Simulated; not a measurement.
# MnO, 64 atoms: a single-point run on a GPU

Aim: a converged self-consistent solution for MnO in a cell of 64 atoms, and what it costs in time.

Program: development build. Level of theory: DFT, PBE, PAW soft1, scalar-relativistic. These are calculated values, not measurements.

**1. The system as given**

It holds 32 Mn, 32 O; a = 10.876 Å, b = 10.876 Å, c = 21.751 Å, α = 33.56°, β = 33.56°, γ = 33.56°; 10.94 Å³ an atom; space group P1.

Cell or atoms stand a little off a more symmetric structure (Fm-3m at a tolerance of 0.3 Å), so results at this geometry aren't those of that ideal crystal.

**2. The run**

input.yaml reads:

```yaml
crystal:
  lattice:
    - [8.88, 4.44, 4.44]
    - [4.44, 8.88, 4.44]
    - [8.88, 8.88, 17.76]
  atoms:
    - { symbol: Mn, position: [-0.00152, -0.00039, -0.00122], spin: 5 }
    - { symbol: Mn, position: [0.24979, 0.24833, 0.12568], spin: -5 }
    - { symbol: O, position: [0.12499, 0.12549, 0.06292] }
    - { symbol: O, position: [0.37545, 0.37438, 0.18801] }
    - { symbol: Mn, position: [-0.00182, 0.00041, 0.24963], spin: 5 }
    - { symbol: Mn, position: [0.25038, 0.25027, 0.37556], spin: -5 }
    - { symbol: O, position: [0.12216, 0.1253, 0.31223] }
    - { symbol: O, position: [0.37619, 0.3756, 0.43762] }
    - { symbol: Mn, position: [-0.00098, 0.00137, 0.49924], spin: 5 }
    - { symbol: Mn, position: [0.25133, 0.24949, 0.62512], spin: -5 }
    - { symbol: O, position: [0.12514, 0.1249, 0.56218] }
    - { symbol: O, position: [0.37436, 0.37458, 0.68795] }
    - { symbol: Mn, position: [0.0007, 0.00212, 0.75], spin: 5 }
    - { symbol: Mn, position: [0.25194, 0.25097, 0.87462], spin: -5 }
    - { symbol: O, position: [0.125, 0.12445, 0.81214] }
    - { symbol: O, position: [0.3748, 0.37453, 0.93724] }
    - { symbol: Mn, position: [-0.00142, 0.49923, 0.00032], spin: 5 }
    - { symbol: Mn, position: [0.25093, 0.7505, 0.12513], spin: -5 }
    - { symbol: O, position: [0.12296, 0.62436, 0.062] }
    - { symbol: O, position: [0.37506, 0.87437, 0.1875] }
    - { symbol: Mn, position: [0.00057, 0.50139, 0.24999], spin: 5 }
    - { symbol: Mn, position: [0.24923, 0.74857, 0.37468], spin: -5 }
    - { symbol: O, position: [0.12549, 0.62559, 0.31215] }
    - { symbol: O, position: [0.3746, 0.87427, 0.43696] }
    - { symbol: Mn, position: [0.00012, 0.50087, 0.50003], spin: 5 }
    - { symbol: Mn, position: [0.24978, 0.75088, 0.62541], spin: -5 }
    - { symbol: O, position: [0.12436, 0.62431, 0.56383] }
    - { symbol: O, position: [0.3755, 0.87398, 0.68726] }
    - { symbol: Mn, position: [0.0001, 0.49947, 0.75035], spin: 5 }
    - { symbol: Mn, position: [0.25037, 0.74845, 0.87498], spin: -5 }
    - { symbol: O, position: [0.12498, 0.62383, 0.81206] }
    - { symbol: O, position: [0.37335, 0.87563, 0.93805] }
    - { symbol: Mn, position: [0.49981, -0.00117, "-1e-05"], spin: 5 }
    - { symbol: Mn, position: [0.74932, 0.24937, 0.12557], spin: -5 }
    - { symbol: O, position: [0.62548, 0.12507, 0.06225] }
    - { symbol: O, position: [0.87418, 0.37532, 0.18772] }
    - { symbol: Mn, position: [0.50102, -0.00012, 0.24996], spin: 5 }
    - { symbol: Mn, position: [0.74941, 0.24984, 0.37567], spin: -5 }
    - { symbol: O, position: [0.62558, 0.12322, 0.31227] }
    - { symbol: O, position: [0.87442, 0.37446, 0.4368] }
    - { symbol: Mn, position: [0.49929, 0.00015, 0.49969], spin: 5 }
    - { symbol: Mn, position: [0.75027, 0.25157, 0.62488], spin: -5 }
    - { symbol: O, position: [0.62779, 0.12577, 0.56213] }
    - { symbol: O, position: [0.8745, 0.37555, 0.68641] }
    - { symbol: Mn, position: [0.49914, -0.00029, 0.75061], spin: 5 }
    - { symbol: Mn, position: [0.74995, 0.24852, 0.87541], spin: -5 }
    - { symbol: O, position: [0.62385, 0.12543, 0.81231] }
    - { symbol: O, position: [0.87546, 0.3758, 0.93757] }
    - { symbol: Mn, position: [0.49928, 0.50056, -0.00038], spin: 5 }
    - { symbol: Mn, position: [0.74891, 0.75166, 0.12579], spin: -5 }
    - { symbol: O, position: [0.62598, 0.62542, 0.06314] }
    - { symbol: O, position: [0.8742, 0.87586, 0.18653] }
    - { symbol: Mn, position: [0.50041, 0.49995, 0.24972], spin: 5 }
    - { symbol: Mn, position: [0.74903, 0.74886, 0.37542], spin: -5 }
    - { symbol: O, position: [0.6246, 0.62566, 0.31263] }
    - { symbol: O, position: [0.87548, 0.8754, 0.4376] }
    - { symbol: Mn, position: [0.50015, 0.49943, 0.49916], spin: 5 }
    - { symbol: Mn, position: [0.75194, 0.75081, 0.62403], spin: -5 }
    - { symbol: O, position: [0.62457, 0.62596, 0.5626] }
    - { symbol: O, position: [0.87567, 0.87563, 0.68712] }
    - { symbol: Mn, position: [0.50012, 0.49893, 0.74998], spin: 5 }
    - { symbol: Mn, position: [0.74959, 0.75035, 0.87498], spin: -5 }
    - { symbol: O, position: [0.6256, 0.6247, 0.81284] }
    - { symbol: O, position: [0.8742, 0.87569, 0.93773] }
hamiltonian:
  xc: pbe
  pseudopotentials: { kind: paw }
kpoints:
  mp_grid: { grid: [1, 1, 1], shift: [0, 0, 0] }
scf:
  occupations: { method: fixed }
magnetization:
  spin_polarized: true
```

Started as:

```sh
$ dft run input.yaml --threads 96 --backend cuda --devices 0, --events-out ev
```

Output is read from the event file ev (JSON lines; wall_s counts from the launch). Shown abridged and rounded, without the events on hardware, phases and memory, routine notices, empty fields, tables of k points and occupations, and bookkeeping fields. The stream was stored slimmed: long arrays are kept only as their count, sum of squares and largest size, and of events that repeat many times not all were kept.

ev, shortened:

```text
{"event":"step_started","wall_s":0.001,"data":{"kind":"scf"}}
{"event":"scf_started","wall_s":0.287,"data":{"index":0,"role":"production"}}
[...]
{"event":"finished","wall_s":4.869,"data":{"n_iterations":14,"converged":true,"free_energy_ev":-142919.002248,"memory":{"peak_rss_gib":1.678101}}}
{"event":"device_alloc_peak","wall_s":4.891,"data":{"alloc_peak_gib":[3.972135]}}
{"event":"step_finished","wall_s":4.891,"data":{"kind":"scf"}}
```

It took 5.5 s on 1 × NVIDIA GB300 with 96 threads of Arm Neoverse V2 (Grace), host not shared; peak host memory 1.7 GiB. GPU memory at its peak: 4 GiB.

**3. Derived from the events**

Residual in the first SCF:

(pass, log10 dr2): (1, 2.6), (2, 1.3), (3, 0.9), (4, -0.3), (5, -0.8), (6, -1.0), (7, -2.1), (8, -2.6), (9, -3.1), (10, -4.6), (11, -5.3), (12, -6.2), (13, -6.5), (14, -7.8)

Time by stage:

```
       stage  seconds  share (%)
    start-up     0.29          6
   first SCF      4.6         94
all after it    0.029          1
```

**4. Summary of results**

```
                        quantity                                                                                 value
  time per pass of the first SCF                                                                                0.33 s
                     free energy                                                  -142919.0022 eV (-2233.1094 eV/atom)
            electrons solved for                                                                                   672
               SCF passes in all                                                                                    14
total and absolute magnetisation                                                                       0.00, 144.60 μB
                    site moments                                                Mn -4.05 to +4.05, O -0.01 to +0.01 μB
                       wall time  5.5 s (1 × NVIDIA GB300 with 96 threads of Arm Neoverse V2 (Grace), host not shared)
```

In words: Of the time up to the last event, 94 % went to the first SCF. The state found has moments that cancel. Another start could end lower. With sampling this coarse (it equals a supercell 5 Å thick at its thinnest) the numbers aren't converged for the crystal.
